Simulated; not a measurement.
# HCO on Be(0001): molecular dynamics

The plan is to see how the atoms of the slab or sheet move when hot. The start is relaxed first. Runs: 220 steps of 0.5 fs under a Langevin thermostat at 700 K; 270 steps of 0.5 fs under a Nosé-Hoover thermostat at 1400 K. The slab cell is 2×3, 4 layers thick, and the adsorbate is set down on it by hand.

Method: DFT LDA, plane waves, PAW, scalar-relativistic, no spin polarisation.

## Step 1: Starting point

The cell holds 27 atoms (CHBe24O): a = 4.580 Å, b = 6.870 Å, c = 17.383 Å, α = 90.00°, β = 90.00°, γ = 60.00°.

Its coordinates follow in the input file.

## Step 2: Relaxing the start

Contents of input.yaml:

```yaml
accuracy: low
crystal:
  lattice:
    - [4.58, 0.0, 0.0]
    - [3.435, 5.949595, 0.0]
    - [0.0, 0.0, 17.382645]
  atoms:
    - { symbol: Be, position: [-0.1666667, 0.2222222, 0.0575286] }
    - { symbol: Be, position: [0.3333333, 0.2222222, 0.0575286] }
    - { symbol: Be, position: [-0.1666667, 0.5555556, 0.0575286] }
    - { symbol: Be, position: [0.3333333, 0.5555556, 0.0575286] }
    - { symbol: Be, position: [-0.1666667, 0.8888889, 0.0575286] }
    - { symbol: Be, position: [0.3333333, 0.8888889, 0.0575286] }
    - { symbol: Be, position: [0.0, 0.0, 0.1607474] }
    - { symbol: Be, position: [0.5, 0.0, 0.1607474] }
    - { symbol: Be, position: [0.0, 0.3333333, 0.1607474] }
    - { symbol: Be, position: [0.5, 0.3333333, 0.1607474] }
    - { symbol: Be, position: [0.0, 0.6666667, 0.1607474] }
    - { symbol: Be, position: [0.5, 0.6666667, 0.1607474] }
    - { symbol: Be, position: [-0.1666667, 0.2222222, 0.2639662] }
    - { symbol: Be, position: [0.3333333, 0.2222222, 0.2639662] }
    - { symbol: Be, position: [-0.1666667, 0.5555556, 0.2639662] }
    - { symbol: Be, position: [0.3333333, 0.5555556, 0.2639662] }
    - { symbol: Be, position: [-0.1666667, 0.8888889, 0.2639662] }
    - { symbol: Be, position: [0.3333333, 0.8888889, 0.2639662] }
    - { symbol: Be, position: [0.0, 0.0, 0.3671849] }
    - { symbol: Be, position: [0.5, 0.0, 0.3671849] }
    - { symbol: Be, position: [0.0, 0.3333333, 0.3671849] }
    - { symbol: Be, position: [0.5, 0.3333333, 0.3671849] }
    - { symbol: Be, position: [0.0, 0.6666667, 0.3671849] }
    - { symbol: Be, position: [0.5, 0.6666667, 0.3671849] }
    - { symbol: C, position: [0.1584149, 0.1140336, 0.435644] }
    - { symbol: H, position: [0.0858607, 0.2700034, 0.4672848] }
    - { symbol: O, position: [0.2156946, -0.0091005, 0.4902962] }
basis:
  ecutwfc: 420.0
kpoints:
  mp_grid: { grid: [3, 2, 1] }
hamiltonian:
  xc: lda
scf:
  occupations: { method: fermi_dirac, width: 0.15 }
  lower_state_search: "off"
relax:
  f_tol: 0.08
  max_steps: 25
  adjacent_minimum: "off"
  constraints: [{ sites: [0, 1, 2, 3, 4, 5] }]
```

The run is started by

```
dft run input.yaml --threads 1 --pin off --max-ram 3072MiB --backend cpu --events-out ev --progress --plain --runs-dir out
```

Log (excerpt; [...] marks lines left out):

```text
Warning: RAYON_NUM_THREADS=1 ignored (pool sized by the plan → 1); use --threads N
band count auto-derived: 59 (N_el = 59.0; filled up to band 30; 57 by the electrons, moments and atoms)
[...]
Pseudopotentials: kind: paw
Pseudopotential: Be, paw, valence charge 2, recommended cutoff 420 eV (normal), Be.paw
Pseudopotential: C, paw, valence charge 4, recommended cutoff 420 eV (normal), C.paw
Pseudopotential: H, paw, valence charge 1, recommended cutoff 420 eV (normal), H.paw
Pseudopotential: O, paw, valence charge 6, recommended cutoff 420 eV (normal), O.paw
Functional definition: SPW92
[...]
Crystal: 27 atoms, lattice volume = 473.662 Å³
Basis set: ecut = 420 eV, 9253 PW (Γ)
[...]
relax step   1: F+E_penalty+E_count = -2920.98790901 eV  Δ(F+E_penalty+E_count) = +0.000e0 eV  max|allowed force component| = 3.365e0 eV/Å  Δτ_max = 0.0000 Å  (6 SCF iters, dr2 threshold 1.00e-4 eV, accepted)
[...]
relax step   3: F+E_penalty+E_count = -2921.78470605 eV  Δ(F+E_penalty+E_count) = -2.122e-1 eV  max|allowed force component| = 1.315e0 eV/Å  Δτ_max = 0.1616 Å  (5 SCF iters, dr2 threshold 1.00e-4 eV, accepted)
[...]
relax step   4: F+E_penalty+E_count = -2921.84834749 eV  Δ(F+E_penalty+E_count) = -6.364e-2 eV  max|allowed force component| = 2.685e-1 eV/Å  Δτ_max = 0.2000 Å  (5 SCF iters, dr2 threshold 1.00e-4 eV, accepted)
[...]
SCF iter   2: F=—  HF=-2921.846354 eV  |F-HF|=—  |Δ(HF+E_count)|=   5.00e-2  Δρ=3.18e-3  dr2=6.01e-2  ethr=4.03e-4  ⟨swp⟩=2.0  Hψ=381  notcnv=0  defer=36
```

## Step 3: The log goes on: start relaxed

The log, continued:

```text
SCF iter   3: F=—  HF=-2921.828005 eV  |F-HF|=—  |Δ(HF+E_count)|=   1.83e-2  Δρ=7.02e-4  dr2=2.49e-3  ethr=1.02e-4  ⟨swp⟩=2.0  Hψ=306  notcnv=0  defer=36
SCF iter   4: F=—  HF=-2921.827403 eV  |F-HF|=—  |Δ(HF+E_count)|=   6.02e-4  Δρ=1.49e-4  dr2=9.21e-5  ethr=4.22e-6  ⟨swp⟩=2.5  Hψ=337  notcnv=0  defer=36
SCF iter   5: F=—  HF=-2921.827400 eV  |F-HF|=—  |Δ(HF+E_count)|=   3.09e-6  Δρ=3.64e-5  dr2=5.57e-6  ethr=1.56e-7  ⟨swp⟩=2.0  Hψ=342  notcnv=0  defer=37
SCF iter   6: F=—  HF=-2921.827403 eV  |F-HF|=—  |Δ(HF+E_count)|=   2.29e-6  Δρ=1.05e-5  dr2=6.09e-7  ethr=9.43e-9  ⟨swp⟩=2.0  Hψ=321  notcnv=0  defer=37
SCF iter   7: F=-2921.827403 eV  HF=-2921.827403 eV  |F-HF|=8.95e-9  |Δ(HF+E_count)|=   9.17e-8  Δρ=2.22e-6  dr2=3.32e-8  ethr=1.69e-10  ⟨swp⟩=5.2  Hψ=736  notcnv=0
SCF 5 converged in 7 iterations: F = -2921.827403 eV  dr2 = 3.32e-8
relax step   5: F+E_penalty+E_count = -2921.82740271 eV  Δ(F+E_penalty+E_count) = +2.094e-2 eV  max|allowed force component| = 3.868e-1 eV/Å  Δτ_max = 0.2000 Å  (7 SCF iters, rejected (line search))
SCF iter   1: F=—  HF=-2921.899035 eV  |F-HF|=—  |Δ(HF+E_count)|=         —  Δρ=5.27e-3  dr2=6.53e-2  ethr=1.36e-3  ⟨swp⟩=4.0  Hψ=670  notcnv=0  defer=41
preconditioner: auto → LDOS  [metal: Δε(μ)=0.248 eV  Ē_g=8.985 eV  σ=0.150 eV  W_gap=0.39  n_scr=58 (ndim 8)  ℏωp=12.9 eV  f_vac=0.409  D(μ)=6.96/eV (n_scr^D=38)  β→1.0]
SCF iter   2: F=—  HF=-2921.877934 eV  |F-HF|=—  |Δ(HF+E_count)|=   2.11e-2  Δρ=1.52e-3  dr2=1.76e-2  ethr=1.11e-4  ⟨swp⟩=2.5  Hψ=392  notcnv=0  defer=41
SCF iter   3: F=—  HF=-2921.873838 eV  |F-HF|=—  |Δ(HF+E_count)|=   4.10e-3  Δρ=3.34e-4  dr2=1.66e-3  ethr=2.99e-5  ⟨swp⟩=2.0  Hψ=300  notcnv=0  defer=41
SCF iter   4: F=—  HF=-2921.873751 eV  |F-HF|=—  |Δ(HF+E_count)|=   8.79e-5  Δρ=1.32e-4  dr2=1.10e-4  ethr=2.82e-6  ⟨swp⟩=2.0  Hψ=312  notcnv=0  defer=41
SCF iter   5: F=—  HF=-2921.873738 eV  |F-HF|=—  |Δ(HF+E_count)|=   1.27e-5  Δρ=3.57e-5  dr2=6.58e-6  ethr=1.86e-7  ⟨swp⟩=2.0  Hψ=316  notcnv=0  defer=41
SCF iter   6: F=—  HF=-2921.873732 eV  |F-HF|=—  |Δ(HF+E_count)|=   6.07e-6  Δρ=7.48e-6  dr2=3.62e-7  ethr=1.12e-8  ⟨swp⟩=2.0  Hψ=312  notcnv=0  defer=41
SCF iter   7: F=-2921.873732 eV  HF=-2921.873732 eV  |F-HF|=1.07e-8  |Δ(HF+E_count)|=   8.68e-8  Δρ=1.95e-6  dr2=3.06e-8  ethr=1.69e-10  ⟨swp⟩=5.0  Hψ=734  notcnv=0
SCF 6 converged in 7 iterations: F = -2921.873732 eV  dr2 = 3.06e-8
relax step   6: F+E_penalty+E_count = -2921.87373191 eV  Δ(F+E_penalty+E_count) = -2.538e-2 eV  max|allowed force component| = 1.171e-1 eV/Å  Δτ_max = 0.0963 Å  (7 SCF iters, accepted)
SCF iter   1: F=—  HF=-2921.878628 eV  |F-HF|=—  |Δ(HF+E_count)|=         —  Δρ=2.05e-3  dr2=8.86e-3  ethr=8.39e-5  ⟨swp⟩=3.0  Hψ=568  notcnv=0  defer=44
preconditioner: auto → LDOS  [metal: Δε(μ)=0.249 eV  Ē_g=8.985 eV  σ=0.150 eV  W_gap=0.39  n_scr=58 (ndim 8)  ℏωp=12.9 eV  f_vac=0.409  D(μ)=6.87/eV (n_scr^D=34)  β→1.0]
SCF iter   2: F=—  HF=-2921.876704 eV  |F-HF|=—  |Δ(HF+E_count)|=   1.92e-3  Δρ=9.34e-4  dr2=3.20e-3  ethr=1.50e-5  ⟨swp⟩=2.0  Hψ=391  notcnv=0  defer=44
SCF iter   3: F=—  HF=-2921.875489 eV  |F-HF|=—  |Δ(HF+E_count)|=   1.21e-3  Δρ=1.10e-4  dr2=4.21e-5  ethr=5.42e-6  ⟨swp⟩=2.0  Hψ=312  notcnv=0  defer=44
SCF iter   4: F=—  HF=-2921.875472 eV  |F-HF|=—  |Δ(HF+E_count)|=   1.69e-5  Δρ=1.83e-5  dr2=2.17e-6  ethr=7.13e-8  ⟨swp⟩=3.0  Hψ=416  notcnv=0  defer=44
SCF iter   5: F=—  HF=-2921.875473 eV  |F-HF|=—  |Δ(HF+E_count)|=   2.68e-7  Δρ=5.48e-6  dr2=1.35e-7  ethr=3.67e-9  ⟨swp⟩=2.0  Hψ=308  notcnv=0  defer=44
SCF iter   6: F=-2921.875473 eV  HF=-2921.875473 eV  |F-HF|=3.51e-9  |Δ(HF+E_count)|=   7.03e-8  Δρ=1.39e-6  dr2=9.09e-9  ethr=1.69e-10  ⟨swp⟩=5.0  Hψ=733  notcnv=0
SCF 7 converged in 6 iterations: F = -2921.875473 eV  dr2 = 9.09e-9
relax step   7: F+E_penalty+E_count = -2921.87547265 eV  Δ(F+E_penalty+E_count) = -1.741e-3 eV  max|allowed force component| = 3.953e-2 eV/Å  Δτ_max = 0.0383 Å  (6 SCF iters, accepted)
SCF converged after 6 iterations
Free energy (F): -2921.875473 eV
Harris-Foulkes:  -2921.875473 eV  (|F-HF|=3.51e-9)
Internal energy: -2921.353956 eV  (E = F + TS)
E sigma→0 (E₀):  -2921.614714 eV
Entropy (-TS):   -0.521517 eV (-19.315 meV/atom)
Fermi energy:    0.155242 eV
--- Per-component energies (eV) ---
  E_band       = -279.336562
  E_kinetic    = 755.990430
  E_local      = -8631.008107  (includes V_loc(G=0)·N_el)
  E_nonlocal   = 192.664816
  E_hartree    = 4064.881294
  E_xc         = -585.162783
  E_vxc        = -645.270847  (∫ρ·V_xc dr)
  E_paw        = -1561.485316  (= ΣΔE_a)
  E_vpaw       = -81.476735  (= ΣTr[D̂ρ^β])
  E_aug_tail   = 0.001291  (compensation charges beyond the density's cutoff)
  E_ewald      = 2841.877776
  E_core_change = 0.886645  (= ΣΔE_core)
  E_smearing   = -0.521517  (= −TS)
  E_closure    = -0.000000  (closes the sum)
  Σ components = -2921.875473   (vs F -2921.875473, Δ=0.00e0)
--- Forces (eV/Å), atoms counted from 1 ---
  atom   1  Be     0.05567524     0.03878268    -0.02935737
  atom   2  Be    -0.05932707     0.05687095     0.02288958
  atom   3  Be    -0.03862518    -0.10601628     0.00686322
  atom   4  Be     0.04398742     0.02265259    -0.08968855
  atom   5  Be     0.05408108     0.00112905     0.07452637
  atom   6  Be    -0.06153404    -0.01861535     0.02494327
  atom   7  Be     0.00140180     0.00212563    -0.00026931
  atom   8  Be     0.00034627     0.00182890     0.00089560
  atom   9  Be     0.00049251     0.00091490    -0.00280855
  atom  10  Be    -0.00028447     0.00084628    -0.00152357
  atom  11  Be     0.00151408    -0.00074891     0.00140650
  atom  12  Be    -0.00016961     0.00247312     0.00003052
  atom  13  Be     0.00748162    -0.00351787     0.02078978
  atom  14  Be    -0.00996797     0.00333518     0.00659030
  atom  15  Be     0.00330503    -0.00383117     0.00549054
  atom  16  Be    -0.00402400     0.00126564     0.00695555
  atom  17  Be     0.00332800    -0.00032284    -0.00267758
  atom  18  Be    -0.00224645     0.00366752     0.00325306
  atom  19  Be    -0.00577272    -0.01174882    -0.00703669
  atom  20  Be     0.01104913    -0.01054056    -0.02409320
  atom  21  Be    -0.00529894     0.01441027     0.01911759
  atom  22  Be     0.00244701    -0.00140954    -0.00545856
  atom  23  Be    -0.00417498    -0.00723725    -0.01066788
  atom  24  Be     0.00336799     0.01058953    -0.00104463
  atom  25  C      0.00861853     0.03491820    -0.00897547
  atom  26  H     -0.00235469    -0.01823855    -0.03952814
  atom  27  O     -0.00325632    -0.01359549     0.02930852
  max |Σ_I F_I| component: 6.91e-5 eV/Å
--- Relaxed structure (7 steps of the walk, 6 accepted, 0 SCFs on fresh bases) ---
  F+E_penalty+E_count = -2921.87547265 eV   max|allowed force component| = 3.953e-2 eV/Å
  atoms:
    - { symbol: Be, position: [-0.16666670000000003, 0.22222219999999998, 0.0575286] }
    - { symbol: Be, position: [0.33333329999999994, 0.22222219999999998, 0.0575286] }
    - { symbol: Be, position: [-0.16666670000000006, 0.5555556, 0.0575286] }
    - { symbol: Be, position: [0.33333329999999994, 0.5555556, 0.0575286] }
    - { symbol: Be, position: [-0.1666667, 0.8888888999999999, 0.0575286] }
    - { symbol: Be, position: [0.33333329999999994, 0.8888888999999999, 0.0575286] }
    - { symbol: Be, position: [0.0013730946108004233, -0.002849783361682173, 0.16130445583887112] }
    - { symbol: Be, position: [0.5024691002703197, -0.0019360034007941448, 0.16101815309662676] }
    - { symbol: Be, position: [5.8103200928305565e-5, 0.33464784655560065, 0.16323306782946664] }
    - { symbol: Be, position: [0.4989108153557338, 0.333226441250872, 0.16051072348438328] }
    - { symbol: Be, position: [-9.781594090885193e-5, 0.6680315016003281, 0.15992453774161436] }
    - { symbol: Be, position: [0.4982549682775842, 0.6684549289890774, 0.16082637610783057] }
    - { symbol: Be, position: [-0.16760561926263623, 0.22284541406039488, 0.2591802766816786] }
    - { symbol: Be, position: [0.33475202919712466, 0.21958680859905275, 0.25962228799710196] }
    - { symbol: Be, position: [-0.1636923375040828, 0.5541554165518707, 0.26044451524503964] }
    - { symbol: Be, position: [0.3318147997223491, 0.5553356907446071, 0.2583905137725826] }
    - { symbol: Be, position: [-0.1680845984094449, 0.8904770971248995, 0.26134599617384036] }
    - { symbol: Be, position: [0.3313974979396762, 0.8914028355281076, 0.2616601948979142] }
    - { symbol: Be, position: [0.0017468352584688166, 0.0029367838066192433, 0.36615896469782466] }
    - { symbol: Be, position: [0.4961172070336388, -0.0007748786858689093, 0.36607670394083175] }
    - { symbol: Be, position: [0.004513986691775135, 0.3271323576639074, 0.3722442589021175] }
    - { symbol: Be, position: [0.4941479424885929, 0.3395611917747673, 0.358726797706879] }
    - { symbol: Be, position: [0.0055618028822908006, 0.6687505152281285, 0.36307074488179114] }
    - { symbol: Be, position: [0.4945984066861152, 0.6637004033611986, 0.36001942851359503] }
    - { symbol: C, position: [0.1395521998133123, 0.14284435562435563, 0.4497693790070562] }
    - { symbol: H, position: [-0.006854926507930403, 0.34395814090442944, 0.45936959078222267] }
    - { symbol: O, position: [0.22050302006454475, 0.03586151762311011, 0.5086866863354691] }
```

It took 32 s on 1 thread of AMD EPYC 9R14 (Zen 4), shared host; peak memory 0.59 GiB.

Relaxation path:

```
step  energy from step 1 (eV/cell)  largest force component (eV/Å)
   1                        0.0000                          3.3648
   2                       -0.5846                          1.8118
   3                       -0.7968                          1.3147
   4                       -0.8604                          0.2685
  5x                       -0.8395                          0.3868
   6                       -0.8858                          0.1171
   7                       -0.8876                          0.0395
```

Step 1 is the start. 1 step was tried and not accepted (marked x). 6 atoms are held fixed.

The atom that moved most is H26, by 0.49 Å.

## Step 4: Run 1

220 steps of 0.5 fs under a Langevin thermostat at 700 K, from the relaxed start.

Contents of input.yaml:

```yaml
accuracy: low
crystal:
  lattice:
    - [4.58, 0.0, 0.0]
    - [3.435, 5.949595, 0.0]
    - [0.0, 0.0, 17.382645]
  atoms:
    - { symbol: Be, position: [-0.1666667, 0.2222222, 0.0575286] }
    - { symbol: Be, position: [0.3333333, 0.2222222, 0.0575286] }
    - { symbol: Be, position: [-0.1666667, 0.5555556, 0.0575286] }
    - { symbol: Be, position: [0.3333333, 0.5555556, 0.0575286] }
    - { symbol: Be, position: [-0.1666667, 0.8888889, 0.0575286] }
    - { symbol: Be, position: [0.3333333, 0.8888889, 0.0575286] }
    - { symbol: Be, position: [0.00137309, -0.00284978, 0.16130446] }
    - { symbol: Be, position: [0.5024691, -0.001936, 0.16101815] }
    - { symbol: Be, position: [5.81e-05, 0.33464785, 0.16323307] }
    - { symbol: Be, position: [0.49891082, 0.33322644, 0.16051072] }
    - { symbol: Be, position: [-9.782e-05, 0.6680315, 0.15992454] }
    - { symbol: Be, position: [0.49825497, 0.66845493, 0.16082638] }
    - { symbol: Be, position: [-0.16760562, 0.22284541, 0.25918028] }
    - { symbol: Be, position: [0.33475203, 0.21958681, 0.25962229] }
    - { symbol: Be, position: [-0.16369234, 0.55415542, 0.26044452] }
    - { symbol: Be, position: [0.3318148, 0.55533569, 0.25839051] }
    - { symbol: Be, position: [-0.1680846, 0.8904771, 0.261346] }
    - { symbol: Be, position: [0.3313975, 0.89140284, 0.26166019] }
    - { symbol: Be, position: [0.00174684, 0.00293678, 0.36615896] }
    - { symbol: Be, position: [0.49611721, -0.00077488, 0.3660767] }
    - { symbol: Be, position: [0.00451399, 0.32713236, 0.37224426] }
    - { symbol: Be, position: [0.49414794, 0.33956119, 0.3587268] }
    - { symbol: Be, position: [0.0055618, 0.66875052, 0.36307074] }
    - { symbol: Be, position: [0.49459841, 0.6637004, 0.36001943] }
    - { symbol: C, position: [0.1395522, 0.14284436, 0.44976938] }
    - { symbol: H, position: [-0.00685493, 0.34395814, 0.45936959] }
    - { symbol: O, position: [0.22050302, 0.03586152, 0.50868669] }
basis:
  ecutwfc: 420.0
kpoints:
  mp_grid: { grid: [3, 2, 1] }
hamiltonian:
  xc: lda
scf:
  occupations: { method: fermi_dirac, width: 0.15 }
  lower_state_search: "off"
md:
  timestep: 0.5
  n_steps: 220
  ensemble: nvt_langevin
  temperature: 700.0
  initial_velocities: maxwell_boltzmann
  seed: 187831
  friction: 0.01
  constraints: [{ sites: [0, 1, 2, 3, 4, 5] }]
```

The run is started by

```
dft run input.yaml --threads 1 --pin off --max-ram 3072MiB --backend cpu --events-out ev --progress --plain --runs-dir out
```

Log (excerpt; [...] marks lines left out):

```text
Warning: md: disabling space-group detection — thermal motion breaks the input geometry's symmetry, so no spatial operation reduces the k-mesh or symmetrises the density; time reversal is kept, so that k and −k are solved as one point where they differ and the mesh holds both, and exact [...]
Warning: RAYON_NUM_THREADS=1 ignored (pool sized by the plan → 1); use --threads N
band count auto-derived: 59 (N_el = 59.0; filled up to band 30; 57 by the electrons, moments and atoms)
[...]
[... 2 set-up lines as earlier in the session ...]
[...]
md step     9: t =     4.50 fs  T =   564.1 K  F+E_penalty+E_count = -2921.51208914 eV  E_kin = 1.531204 eV  (4 SCF iters)
[...]
md step    18: t =     9.00 fs  T =   404.8 K  F+E_penalty+E_count = -2921.13653590 eV  E_kin = 1.098791 eV  (4 SCF iters)
[...]
md step    27: t =    13.50 fs  T =   234.8 K  F+E_penalty+E_count = -2920.61030777 eV  E_kin = 0.637361 eV  (4 SCF iters)
[...]
md step    36: t =    18.00 fs  T =   272.7 K  F+E_penalty+E_count = -2920.53886420 eV  E_kin = 0.740281 eV  (4 SCF iters)
md step    37: t =    18.50 fs  T =   277.4 K  F+E_penalty+E_count = -2920.56101057 eV  E_kin = 0.753040 eV  (4 SCF iters)
md step    38: t =    19.00 fs  T =   261.9 K  F+E_penalty+E_count = -2920.57793501 eV  E_kin = 0.710826 eV  (4 SCF iters)
```

## Step 5: The output, continued: dynamics from the start

The log, continued (excerpt; [...] marks lines left out):

```text
md step    39: t =    19.50 fs  T =   267.2 K  F+E_penalty+E_count = -2920.58900618 eV  E_kin = 0.725414 eV  (4 SCF iters)
[...]
md step    62: t =    31.00 fs  T =   428.5 K  F+E_penalty+E_count = -2920.91882611 eV  E_kin = 1.163163 eV  (4 SCF iters)
[...]
md step    85: t =    42.50 fs  T =   382.3 K  F+E_penalty+E_count = -2920.78859573 eV  E_kin = 1.037746 eV  (5 SCF iters)
[...]
  atom   3  Be     0.04019022    -0.09740351     0.37542860
  atom   4  Be     0.08526420    -0.05879183     0.40285524
  atom   5  Be     0.00382074    -0.09749027     0.52497979
  atom   6  Be     0.11316729    -0.23724982     0.50469873
  atom   7  Be     0.21303006     0.12371246     0.07635751
  atom   8  Be     0.32138580     0.00836686    -0.30427430
[...]
--- MD trajectory: 220 steps, t = 0.0 → 110.0 fs ---
  final state: T = 603.4 K   F+E_penalty+E_count = -2920.14760771 eV   E_kin = 1.637782 eV
```

Run time: 14 min. Hardware: 1 thread of AMD EPYC 9R14 (Zen 4), shared host; peak memory 0.64 GiB.

## Step 6: The trajectory

One step in 16; energies are changes from step 0; msd is the mean square displacement from the start, of the atoms that may move:

```
time (fs)  T (K)  potential energy change (meV/atom)  height over the top layer (Å)  msd O (Å²)  msd H (Å²)  msd C (Å²)  msd Be (Å²)
      0.0    700                                 0.0                           2.01       0.000       0.000       0.000        0.000
      8.0    405                                24.7                           2.07       0.009       0.014       0.007        0.010
     16.0    226                                52.3                           2.12       0.015       0.023       0.035        0.024
     24.0    260                                45.1                           2.17       0.042       0.043       0.029        0.030
     32.0    432                                34.9                           2.22       0.050       0.088       0.072        0.029
     40.0    412                                39.2                           2.25       0.100       0.075       0.083        0.030
     48.0    379                                42.4                           2.24       0.123       0.170       0.097        0.035
     56.0    528                                36.5                           2.20       0.136       0.248       0.097        0.038
     64.0    574                                38.6                           2.16       0.175       0.125       0.079        0.044
     72.0    512                                56.1                           2.13       0.187       0.205       0.084        0.059
     80.0    493                                64.4                           2.10       0.226       0.241       0.074        0.076
     88.0    482                                67.3                           2.09       0.255       0.160       0.089        0.088
     96.0    547                                64.3                           2.11       0.266       0.161       0.098        0.098
    104.0    571                                69.2                           2.16       0.295       0.226       0.110        0.108
    110.0    603                                64.0                           2.20       0.296       0.303       0.140        0.117
```

time (fs), T (K) and a bar:
```
      0.0        700 ##############################
      5.0        554 #####################
      9.5        384 ##########
     14.5        217 
     19.0        262 ###
     24.0        260 ###
     28.5        373 ##########
     33.5        434 #############
     38.5        413 ############
     43.0        372 ##########
     48.0        379 ##########
     52.5        399 ###########
     57.5        589 #######################
     62.0        597 ########################
     67.0        563 #####################
     71.5        505 ##################
     76.5        490 #################
     81.5        491 #################
     86.0        429 #############
     91.0        581 #######################
     95.5        544 ####################
    100.5        564 ######################
    105.0        605 ########################
    110.0        603 ########################
```

[end of part 1 of 3]
